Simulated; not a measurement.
# Ti2Cd: a trial structure relaxed

Where does Ti2Cd go from the start given, beta-cristobalite type (Fd-3m, No. 227)?

Program: an electronic-structure code. Level of theory: DFT PBE, scalar-relativistic, plane waves, PAW. These are calculated values, not measurements.

**1. The system as given**

It takes space group Fd-3m (No. 227, cubic). The conventional cell has a = 8.000 Å, b = 8.000 Å, c = 8.000 Å, α = 90.00°, β = 90.00°, γ = 90.00°. Around Ti (site symmetry -3m) lie 2 Cd at 1.73 Å. Cd (site symmetry -43m) has 4 Ti at 1.73 Å as nearest neighbours.

As a file:

```cif
data_structure
_symmetry_space_group_name_H-M 'Fd-3m:1'
_symmetry_Int_Tables_number 227
_cell_length_a 7.9997
_cell_length_b 7.9997
_cell_length_c 7.9997
_cell_angle_alpha 90.000
_cell_angle_beta 90.000
_cell_angle_gamma 90.000
_cell_volume 511.95
loop_
_atom_site_label
_atom_site_type_symbol
_atom_site_symmetry_multiplicity
_atom_site_Wyckoff_symbol
_atom_site_fract_x
_atom_site_fract_y
_atom_site_fract_z
_atom_site_occupancy
Ti1 Ti 16 c 0.12500 0.12500 0.12500 1
Cd1 Cd 8 a 0.50000 0.00000 0.50000 1
```

**2. A first look at the start**

File input.yaml:

```yaml
crystal:
  lattice:
    - [0.0, 3.9998731543, 3.9998731543]
    - [3.9998731543, 0.0, 3.9998731543]
    - [3.9998731543, 3.9998731543, 0.0]
  atoms:
    - { symbol: Ti, position: [0.625, 0.625, 0.625] }
    - { symbol: Ti, position: [0.125, 0.625, 0.625] }
    - { symbol: Ti, position: [0.625, 0.625, 0.125] }
    - { symbol: Ti, position: [0.625, 0.125, 0.625] }
    - { symbol: Cd, position: [0.5, 0.5, 0.5] }
    - { symbol: Cd, position: [0.75, 0.75, 0.75] }
basis:
  ecutwfc: 420
kpoints:
  mp_grid: { grid: [4, 4, 4] }
hamiltonian:
  xc: pbe
scf:
  occupations: { method: gaussian, width: 0.1 }
  lower_state_search: "off"
output:
  forces: true
  stress: true
  eigenvalues: true
```

On the command line:

```
$ dft run input.yaml --threads 1 --pin off --max-ram 2560MiB --backend cpu --events-out ev --progress --plain --runs-dir out
```

Standard output, cut to the lines that bear on the results:

```text
[...]
SCF converged after 9 iterations
Free energy (F): -26423.421105 eV
[...]
E sigma→0 (E₀):  -26423.388586 eV
Entropy (-TS):   -0.065037 eV (-10.840 meV/atom)
Fermi energy:    11.321942 eV
[...]
--- Forces (eV/Å), atoms counted from 1 ---
  atom   1  Ti     0.00000000    -0.00000000     0.00000000
  atom   2  Ti     0.00000000    -0.00000000     0.00000000
  atom   3  Ti     0.00000000     0.00000000     0.00000000
  atom   4  Ti     0.00000000     0.00000000    -0.00000000
  atom   5  Cd     0.00000000    -0.00000000     0.00000000
  atom   6  Cd    -0.00000000    -0.00000000    -0.00000000
[...]
--- Stress (GPa, compression-positive) ---
      197.652339       0.000000       0.000000
        0.000000     197.652339       0.000000
        0.000000       0.000000     197.652339
  P = ⅓ Tr σ = 197.6523 GPa (1976.523 kbar)
--- Band table (eV; the first three rows and the last of 8) ---
[...]
```

Run time: 4.8 s. Hardware: 1 thread of AMD EPYC 7R43 (Zen 3), shared host; peak memory 0.45 GiB.

Read-out: pressure 197.7 GPa, largest force 0.00 eV/Å, gap on this mesh none (metal). Stress or forces are large, so a loose relaxation on a coarse mesh comes first.

(Part 1 of 3 ends here.)
